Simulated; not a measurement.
This script drives the program through its Python package.

`ch7bsi2_bde.py`
```python
import logging
import sys

import dft

logging.basicConfig(stream=sys.stdout, format="[%(levelname)s] %(message)s")
log = logging.getLogger("dft_job")
log.setLevel(logging.INFO)


def energy_of(molecule, charge=0, unpaired=0):
    calc = molecule.calculation().basis(gaussian="pcseg-2").functional("pbe0")
    if charge:
        calc = calc.charge(charge)
    if unpaired:
        calc = calc.spin("collinear", total=unpaired)
    return calc.run(threads=1).report["free_energy_ev"]

GEOMETRY = """
Si   -1.13250    1.40890   -0.06530
Si   -0.34490   -0.47750    0.67080
B     1.59140   -0.51440    0.10170
C     0.61230   -1.45830   -0.51670
H    -1.19590    1.43010   -1.56500
H    -0.34040    2.58130    0.38990
H    -2.52370    1.62450    0.43470
H    -0.31500   -0.78500    2.09830
H     2.73590   -0.09650    0.22960
H     0.31760   -1.23800   -1.55180
H     0.66070   -2.53210   -0.20560
"""

def without(molecule, index):
    rest = dft.Crystal.molecule()
    for i, site in enumerate(molecule.cartesian_sites):
        if i != index:
            rest = rest.atom(site.symbol, site.position_ang)
    return rest

system = dft.Crystal.molecule()
for line in GEOMETRY.strip().splitlines():
    symbol, *xyz = line.split()
    system = system.atom(symbol, [float(v) for v in xyz])

whole = energy_of(system, 0)
hydrogen = energy_of(dft.Crystal.molecule().atom("H", (0, 0, 0)), 0, 1)
log.info(f"E(molecule) = {whole:.5f} eV, E(H) = {hydrogen:.5f} eV")
for index in [6, 7, 8]:
    radical = energy_of(without(system, index), 0, 1)
    log.info(f"H{index}: homolysis {23.060548 * (radical + hydrogen - whole):.1f} kcal/mol")
```

It is started by `python ch7bsi2_bde.py`. Estimate its wall time and peak memory on 1 thread of Arm Neoverse V2 (shared host).

It took about 78 s, with a peak of 0.64 GiB, for 5 runs of the engine.

```console
$ python ch7bsi2_bde.py
[INFO] E(molecule) = -17572.09474 eV, E(H) = -13.63914 eV
[INFO] H6: homolysis 84.4 kcal/mol
[INFO] H7: homolysis 84.6 kcal/mol
[INFO] H8: homolysis 99.7 kcal/mol
```

Total energies depend on the basis set; only differences at equal settings carry meaning. The geometry is a force-field or estimated start, not a minimum of this method, and the basis set is short of its limit. All parts are taken at fixed geometry, without zero-point energy.

(Lines on the test bed's own set-up are left out of the output.)
